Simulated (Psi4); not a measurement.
**One shape, several levels: C2H3AlF2 (SMILES C=[CH][Al]([F])[F])**

We compute a comparison of 3 runs (B3LYP/6-31G*, HSE06/def2-SVP, TPSSh/def2-SVP) of C2H3AlF2. 

Program for the calculation: Psi4 1.11.

**1. The structure to begin with**

C2H3AlF2: 8 atoms, total charge 0, spin state singlet. As SMILES, `C=[CH][Al]([F])[F]`. The C1–H6 distance was set to 1.631 Å, away from the relaxed value. At this shape a bond of the SMILES string is far longer than usual.

Bond lengths: C1–C2 1.335 Å, C2–Al3 1.916 Å, Al3–F4 1.642 Å, Al3–F5 1.643 Å, C1–H7 1.088 Å, C2–H8 1.089 Å. Angles: C1–C2–Al3 120.5°, C2–Al3–F4 122.8°, C2–Al3–F5 119.7°, F4–Al3–F5 117.5°, C1–C2–H8 117.7°, Al3–C2–H8 121.8°, C2–C1–H7 122.3°. A long bond or contact: C1–H6 1.631 Å.

**2. Energy and gradient at B3LYP/6-31G(d) (spherical functions) (run 1)**

c2h3alf2.json

```json
{
 "schema_name": "qcschema_input",
 "schema_version": 1,
 "molecule": {
  "schema_name": "qcschema_molecule",
  "schema_version": 2,
  "symbols": ["C", "C", "Al", "F", "F", "H", "H", "H"],
  "geometry": [0.33506545, -0.88322964, 2.62010149, -0.9376651, -1.96169634, 0.7281077, -1.03668674, -0.41060914, -2.54206336, -2.56717593, -1.64516722, -4.94182657, 0.45657484, 2.26977839, -3.01903024, 1.85438825, 1.77388591, 2.26464779, 0.42822895, -1.71489811, 4.49811131, -1.90369309, -3.73577123, 1.11644641],
  "molecular_charge": 0,
  "molecular_multiplicity": 1,
  "fix_symmetry": "c1",
  "fix_com": true,
  "fix_orientation": true
 },
 "driver": "gradient",
 "model": {
  "method": "b3lyp",
  "basis": "6-31G*"
 },
 "keywords": {
  "reference": "rks",
  "puream": true,
  "e_convergence": 1e-09,
  "d_convergence": 1e-08,
  "scf_type": "pk",
  "dft_radial_points": 99,
  "dft_spherical_points": 590,
  "scf_properties": ["MAYER_INDICES", "MULLIKEN_CHARGES", "WIBERG_LOWDIN_INDICES"]
 }
}
```

Launch:

```
psi4 --qcschema c2h3alf2.json -n 1 --memory 2200MB
```

stdout:

```text
[...]
  Running in c1 symmetry.
[...]
  Nuclear repulsion =  200.738402436213477
[...]
  Multiplicity = 1
[...]
  Nalpha       = 23
  Nbeta        = 23
[...]
    Number of basis functions: 80
[...]
   @RKS iter   1:  -519.80277739687347   -7.03113e-01   1.11631e-02 DIIS/ADIIS
[...]
   @RKS iter  12:  -520.17899978251637   -6.36646e-12   4.76492e-09 DIIS
[...]
  @RKS Final Energy:  -520.17899978251637
   => Energetics <=
    Nuclear Repulsion Energy =            200.7384024362134767
    One-Electron Energy =               -1120.6827601864906683
    Two-Electron Energy =                 441.4387172935671515
    DFT Exchange-Correlation Energy =     -41.6733593258063308
    Empirical Dispersion Energy =           0.0000000000000000
    VV10 Nonlocal Energy =                  0.0000000000000000
    Total Energy =                       -520.1789997825163709
[...]
 Multipole Moments:
 ------------------------------------------------------------------------------------
     Multipole            Electronic (a.u.)      Nuclear  (a.u.)        Total (a.u.)
 ------------------------------------------------------------------------------------
 L = 1.  Multiply by 2.5417464519 to convert [e a0] to [Debye]
 Dipole X            :         35.6777361          -35.7090112           -0.0312751
 Dipole Y            :         19.9903102          -20.4627576           -0.4724474
 Dipole Z            :         77.5311882          -76.7260743            0.8051139
 Magnitude           :                                                    0.9340198
[...]
  -Total Gradient:
     Atom            X                  Y                   Z
    ------   -----------------  -----------------  -----------------
       1       -0.033924221932    -0.061523745545     0.012070396730
       2       -0.004718138633    -0.008991354530     0.002537761437
       3       -0.001317878451    -0.000394643000    -0.003353522362
       4        0.003270841902     0.002741763059     0.004932010885
       5       -0.002369309200    -0.004847283608     0.001897998422
       6        0.045010075994     0.079381787677    -0.011786879713
       7       -0.006514370554    -0.008782322963    -0.003440605414
       8        0.000586277430     0.002450897827    -0.002851791998
[...]
```

The result, in JSON:

```text
{
 "driver": "gradient",
 "model": {
  "method": "b3lyp",
  "basis": "6-31G*"
 },
 "success": true,
 "return_result": [-0.03392422193178202, -0.061523745545395775, 0.012070396729859267, -0.004718138632656008, -0.008991354529541404, 0.0025377614368047863, -0.0013178784511401033, -0.00039464299989693235, -0.003353522361931774, 0.003270841901889844, 0.0027417630588426056, 0.0049320108851010624, -0.0023693092001319596, -0.004847283608019143, 0.001897998422064156, 0.04501007599383129, 0.07938178767696044, -0.011786879712549403, -0.006514370554150886, -0.00878232296261168, -0.0034406054143088782, 0.0005862774295922052, 0.0024508978265671277, -0.002851791998179313],
 "properties": {
  "calcinfo_nbasis": 80,
  "calcinfo_nmo": 80,
  "calcinfo_nalpha": 23,
  "calcinfo_nbeta": 23,
  "calcinfo_natom": 8,
  "nuclear_repulsion_energy": 200.73840243621348,
  "return_energy": -520.1789997825164,
  "return_gradient": [-0.03392422193178202, -0.061523745545395775, 0.012070396729859267, -0.004718138632656008, -0.008991354529541404, 0.0025377614368047863, -0.0013178784511401033, -0.00039464299989693235, -0.003353522361931774, 0.003270841901889844, 0.0027417630588426056, 0.0049320108851010624, -0.0023693092001319596, -0.004847283608019143, 0.001897998422064156, 0.04501007599383129, 0.07938178767696044, -0.011786879712549403, -0.006514370554150886, -0.00878232296261168, -0.0034406054143088782, 0.0005862774295922052, 0.0024508978265671277, -0.002851791998179313],
  "scf_one_electron_energy": -1120.6827601864907,
  "scf_two_electron_energy": 441.43871729356715,
  "scf_xc_energy": -41.67335932580633,
  "scf_dipole_moment": [-0.03127508522624112, -0.47244739060230856, 0.8051139102625484],
  "scf_total_energy": -520.1789997825164,
  "scf_total_gradient": [-0.03392422193178202, -0.061523745545395775, 0.012070396729859267, -0.004718138632656008, -0.008991354529541404, 0.0025377614368047863, -0.0013178784511401033, -0.00039464299989693235, -0.003353522361931774, 0.003270841901889844, 0.0027417630588426056, 0.0049320108851010624, -0.0023693092001319596, -0.004847283608019143, 0.001897998422064156, 0.04501007599383129, 0.07938178767696044, -0.011786879712549403, -0.006514370554150886, -0.00878232296261168, -0.0034406054143088782, 0.0005862774295922052, 0.0024508978265671277, -0.002851791998179313],
  "scf_iterations": 12
 }
}
```

Run time: 26 s. Hardware: 1 thread of AMD EPYC 7R43 (Zen 3), shared host; peak memory 1.1 GiB.

**3. Energy and gradient at HSE06/def2-SVP (run 2)**

c2h3alf2.py

```python
import psi4

psi4.set_memory(2200000000)
psi4.set_num_threads(1)
psi4.core.set_output_file('run.log', False)

geom = psi4.geometry("""
0 1
C
C 1 1.334804
Al 2 1.916009 1 120.53667
F 3 1.641763 2 122.79475 1 179.96774
F 3 1.643162 4 117.51078 2 -179.99822
H 1 1.6306 2 122.06927 3 0.01279
H 1 1.088006 2 122.3469 3 179.99847
H 2 1.088532 1 117.65169 7 -0.00715
symmetry c1
""")

psi4.set_options({
    'basis': 'def2-SVP',
    'reference': 'rks',
    'puream': True,
    'e_convergence': 1e-09,
    'd_convergence': 1e-08,
    'scf_type': 'pk',
    'dft_radial_points': 99,
    'dft_spherical_points': 590,
})

E, wfn = psi4.gradient("hse06", molecule=geom, return_wfn=True)
psi4.oeprop(wfn, "WIBERG_LOWDIN_INDICES", "DIPOLE", "QUADRUPOLE", title="HSE06")
print('gradient / Eh bohr^-1')
print(E.np.round(6))
print(f'energy = {wfn.energy():.10f} Eh')
```

Launch:

```
python c2h3alf2.py
```

run.log:

```text
[...]
  Running in c1 symmetry.
[...]
  Nuclear repulsion =  200.738372880841439
[...]
  Multiplicity = 1
[...]
  Nalpha       = 23
  Nbeta        = 23
[...]
    Number of basis functions: 89
[...]
   @RKS iter   1:  -519.14894122601777   -6.16875e-01   9.86324e-03 ADIIS/DIIS
[...]
   @RKS iter  12:  -519.52966817162689    7.07132e-11   5.39197e-09 DIIS
[...]
  @RKS Final Energy:  -519.52966817162689
   => Energetics <=
    Nuclear Repulsion Energy =            200.7383728808414389
    One-Electron Energy =               -1120.0041102537300048
    Two-Electron Energy =                 439.1894478153749333
    DFT Exchange-Correlation Energy =     -39.4533786141132836
    Empirical Dispersion Energy =           0.0000000000000000
    VV10 Nonlocal Energy =                  0.0000000000000000
    Total Energy =                       -519.5296681716268949
[...]
  -Total Gradient:
     Atom            X                  Y                   Z
    ------   -----------------  -----------------  -----------------
       1        0.000029877858     0.071220799786     0.034182885456
       2       -0.000004170540     0.014298171475     0.005456647404
       3        0.000004023965    -0.006263000392     0.005806507917
       4       -0.000004400118     0.000410998975    -0.009086699511
       5        0.000002130693     0.007873154554     0.003318072896
       6       -0.000021250597    -0.080689660837    -0.049736501757
       7       -0.000003538358     0.000736359117     0.011402217518
       8       -0.000002682526    -0.007617887435    -0.001383446766
[...]
 Multipole Moments:
 ------------------------------------------------------------------------------------
     Multipole            Electronic (a.u.)      Nuclear  (a.u.)        Total (a.u.)
 ------------------------------------------------------------------------------------
 L = 1.  Multiply by 2.5417464519 to convert [e a0] to [Debye]
 Dipole X            :          0.0001996           -0.0001557            0.0000438
 Dipole Y            :         -5.6869626            6.5183198            0.8313572
 Dipole Z            :          6.4924290           -6.9028340           -0.4104050
 Magnitude           :                                                    0.9271392
 L = 2.  Multiply by 1.3450342976 to convert [e a0^2] to [Debye ang]
 Quadrupole XX       :        -23.5626831            0.0000429          -23.5626402
 Quadrupole XY       :         -0.0403800            0.0384554           -0.0019246
[...]
```

Standard output:

```text
gradient / Eh bohr^-1
[[ 3.0000e-05  7.1221e-02  3.4183e-02]
 [-4.0000e-06  1.4298e-02  5.4570e-03]
 [ 4.0000e-06 -6.2630e-03  5.8070e-03]
 [-4.0000e-06  4.1100e-04 -9.0870e-03]
 [ 2.0000e-06  7.8730e-03  3.3180e-03]
 [-2.1000e-05 -8.0690e-02 -4.9737e-02]
 [-4.0000e-06  7.3600e-04  1.1402e-02]
 [-3.0000e-06 -7.6180e-03 -1.3830e-03]]
energy = -519.5296681716 Eh
```

Wall time 60 s (1 thread of AMD EPYC 7R43 (Zen 3), shared host); peak memory 1.2 GiB.

**4. A single-point energy at TPSSh/def2-SVP (run 3)**

c2h3alf2.json

```json
{
  "schema_name": "qcschema_input",
  "schema_version": 1,
  "molecule": {
    "schema_name": "qcschema_molecule",
    "schema_version": 2,
    "symbols": ["C", "C", "Al", "F", "F", "H", "H", "H"],
    "geometry": [0.33506545, -0.88322964, 2.62010149, -0.9376651, -1.96169634, 0.7281077, -1.03668674, -0.41060914, -2.54206336, -2.56717593, -1.64516722, -4.94182657, 0.45657484, 2.26977839, -3.01903024, 1.85438825, 1.77388591, 2.26464779, 0.42822895, -1.71489811, 4.49811131, -1.90369309, -3.73577123, 1.11644641],
    "molecular_charge": 0,
    "molecular_multiplicity": 1,
    "fix_symmetry": "c1",
    "fix_com": true,
    "fix_orientation": true
  },
  "driver": "energy",
  "model": {
    "method": "tpssh",
    "basis": "def2-SVP"
  },
  "keywords": {
    "puream": true,
    "e_convergence": 1e-09,
    "d_convergence": 1e-08,
    "scf_type": "pk",
    "dft_radial_points": 99,
    "dft_spherical_points": 590,
    "scf_properties": ["DIPOLE", "WIBERG_LOWDIN_INDICES", "MAYER_INDICES"]
  }
}
```

Launch:

```
psi4 --qcschema c2h3alf2.json -n 1 --memory 2200MB
```

stdout:

```text
[...]
  Running in c1 symmetry.
[...]
  Nuclear repulsion =  200.738402436213477
[...]
  Multiplicity = 1
[...]
  Nalpha       = 23
  Nbeta        = 23
[...]
    Number of basis functions: 89
[...]
   @RKS iter   1:  -519.49118113244299   -5.61817e-01   1.02501e-02 ADIIS/DIIS
[...]
   @RKS iter  12:  -519.90287069250633   -1.44382e-11   4.54738e-09 DIIS
[...]
    Orbital Energies [Eh]
    ---------------------
    Doubly Occupied:
       1A    -55.935420     2A    -24.572694     3A    -24.570226
       4A    -10.189235     5A    -10.133957     6A     -4.110250
       7A     -2.661270     8A     -2.656197     9A     -2.653118
      10A     -1.100593    11A     -1.091893    12A     -0.742977
      13A     -0.541579    14A     -0.456859    15A     -0.443217
      16A     -0.409777    17A     -0.394672    18A     -0.388742
      19A     -0.372449    20A     -0.364832    21A     -0.355287
      22A     -0.292232    23A     -0.290505
[...]
  @RKS Final Energy:  -519.90287069250633
   => Energetics <=
    Nuclear Repulsion Energy =            200.7384024362134767
    One-Electron Energy =               -1120.0048842725111626
    Two-Electron Energy =                 445.9375671577487310
    DFT Exchange-Correlation Energy =     -46.5739560139573641
    Empirical Dispersion Energy =           0.0000000000000000
    VV10 Nonlocal Energy =                  0.0000000000000000
    Total Energy =                       -519.9028706925063261
[...]
 Multipole Moments:
 ------------------------------------------------------------------------------------
     Multipole            Electronic (a.u.)      Nuclear  (a.u.)        Total (a.u.)
 ------------------------------------------------------------------------------------
 L = 1.  Multiply by 2.5417464519 to convert [e a0] to [Debye]
 Dipole X            :         35.6794092          -35.7090112           -0.0296020
 Dipole Y            :         20.0137561          -20.4627576           -0.4490015
 Dipole Z            :         77.4916081          -76.7260743            0.7655337
 Magnitude           :                                                    0.8879868
[...]
```

The result, in JSON:

```text
{
 "driver": "energy",
 "model": {
  "method": "tpssh",
  "basis": "def2-SVP"
 },
 "success": true,
 "return_result": -519.9028706925063,
 "properties": {
  "calcinfo_nbasis": 89,
  "calcinfo_nmo": 89,
  "calcinfo_nalpha": 23,
  "calcinfo_nbeta": 23,
  "calcinfo_natom": 8,
  "nuclear_repulsion_energy": 200.73840243621348,
  "return_energy": -519.9028706925063,
  "scf_one_electron_energy": -1120.0048842725112,
  "scf_two_electron_energy": 445.93756715774873,
  "scf_xc_energy": -46.573956013957364,
  "scf_dipole_moment": [-0.029602047131859877, -0.44900149866036543, 0.7655337303198166],
  "scf_total_energy": -519.9028706925063,
  "scf_iterations": 12
 }
}
```

It took 54 s on 1 thread of AMD EPYC 7R43 (Zen 3), shared host; peak memory 1.4 GiB.

**5. All runs side by side**

```
run                               level      task  energy (Eh)  dipole moment (D)  HOMO energy (eV)  LUMO energy (eV)  wall time
  1  B3LYP/6-31G* (spherical functions)  gradient  -520.179000               2.37             -8.12             -1.23       26 s
  2                      HSE06/def2-SVP  gradient  -519.529668               2.36             -8.18             -1.62       60 s
  3                      TPSSh/def2-SVP    energy  -519.902871               2.26             -7.91             -1.62       54 s
```

**6. Summary of results**

```
            quantity          value
 run 3: total energy  -519.90287 Eh
run 3: dipole moment         2.26 D
  run 3: HOMO energy       -7.91 eV
  run 3: LUMO energy       -1.62 eV
run 3: HOMO–LUMO gap        6.29 eV
```

What this shows: The dipole moment (its size) runs from 2.26 D (TPSSh/def2-SVP) to 2.37 D (B3LYP/6-31G*). The two ends differ in method and basis. The HOMO–LUMO gap runs from 6.29 eV (TPSSh/def2-SVP) to 6.89 eV (B3LYP/6-31G*). Totals of different functionals can't be ranked against each other. In all runs a closed-shell determinant meets a far-stretched bond; if it breaks into open shells, such a determinant describes it badly, and no broken-symmetry solution was shown. All runs together took 2.3 min, the longest 60 s.
